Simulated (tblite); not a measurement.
Settings test, tblite on NaScSe2

Simulated with tblite 0.8.0. This is a test of settings. The cell was built from a prototype and was relaxed with r2SCAN in plane waves (unnamed code). It may be hypothetical. All runs are without spin polarisation.

The symmetry is R-3m (No. 166, trigonal); a = 3.927 Å, c = 20.638 Å in the conventional setting, 22.96 Å³ an atom. Na is surrounded by 6 Se at 2.98 Å; Sc is surrounded by 6 Se at 2.72 Å; Se is surrounded by 3 Sc at 2.72 Å and 3 Na at 2.98 Å.

The base run uses GFN2-xTB on a cluster of 108 atoms.

```python
import json
from ase import Atoms
from ase.build import make_supercell
from ase.units import Bohr, GPa, Hartree
from tblite.interface import Calculator

atoms = Atoms(['Na', 'Sc', 'Se', 'Se'],
              cell=[[1.963333, 1.133531, 6.879318], [-1.963333, 1.133531, 6.879318], [-0.0, -2.267062, 6.879318]],
              scaled_positions=[[1.0, 0.0, -0.0], [0.5, 0.5, 0.5], [0.239878, 0.239878, 0.239878], [0.760122, 0.760122, 0.760122]],
              pbc=True)
cluster = make_supercell(atoms, [[3, -3, 0], [0, 3, -3], [1, 1, 1]])
calc = Calculator('GFN2-xTB', cluster.numbers, cluster.positions / Bohr, lattice=cluster.cell[:] / Bohr, periodic=cluster.pbc)
calc.set('temperature', 0.02 / Hartree)
calc.set('max-iter', 150)
res = calc.singlepoint()
levels = res.get('orbital-energies') * Hartree
nv = round(res.get('orbital-occupations').sum() / 2)
cells = len(cluster) // len(atoms)
out = {'energy_per_cell': res.get('energy') * Hartree / cells, 'homo': levels[nv - 1], 'lumo': levels[nv],
       'stress': (-res.get('virial') * Hartree / cluster.get_volume() / GPa).tolist(), 'charges': res.get('charges')[:len(atoms)].tolist(), 'electrons': 2 * nv / cells}
json.dump(out, open('results.json', 'w'))
for key, value in out.items():
    print(key, value)
```

Command: `python run.py`. It took 16 s on 1 thread of Arm Neoverse V1, on a shared host, peak memory 0.19 GiB.

It converged with a gap of 1.98 eV and a pressure of -1.48 GPa (positive in compression). xTB was fitted to molecules, so gaps, charges and pressures of solids can be far off.

Each further run moved one setting: method (Hamiltonian); temperature (electronic temperature in eV); accuracy (scale of the thresholds); max-iter (limit on cycles); cluster (size of the cluster in conventional cells). Changes are from the base run, which isn't itself converged in every setting; energies of another Hamiltonian, functional, basis or charge aren't compared, and those at a high electronic temperature are mostly its entropy term.

| setting | how it ended | gap change (eV) | energy change (meV/atom) | pressure change (GPa) | time (s) |
| --- | --- | --- | --- | --- | --- |
| method = IPEA1-xTB | converged | -0.83 | – | -10.37 | 8.9 |
| temperature = 0.001 | converged | 0.00 | 0.0 | 0.00 | 16 |
| accuracy = 0.01 | converged | 0.00 | 0.0 | 0.00 | 36 |
| max-iter = 5 (poor on purpose) | not converged | – | – | – | 11 |
| cluster = 1x1x1 (poor on purpose) | converged | 0.26 | -392.9 | -28.23 | 1.8 |

temperature = 0.001 changes nothing that matters here. accuracy = 0.01 changes nothing that matters here. With max-iter = 5 the cycle ended unconverged.

The end of the log, shortened, for max-iter = 5:

```
------------------------------------------------------------
  cycle        total energy    energy error   density error
------------------------------------------------------------
      1     -210.3837546761  -2.1098342E+02   2.2934328E+00
      2     -213.6411341335  -3.2573795E+00   4.2026867E-01
      3     -214.5969261022  -9.5579197E-01   3.2653627E-01
      4     -214.0477899147   5.4913619E-01   4.7215378E-01
      5     -214.4743252104  -4.2653530E-01   3.2541110E-01
------------------------------------------------------------
 total:                                  10.653 sec
tblite.exceptions.TBLiteRuntimeError: SCF not converged in 5 cycles
```

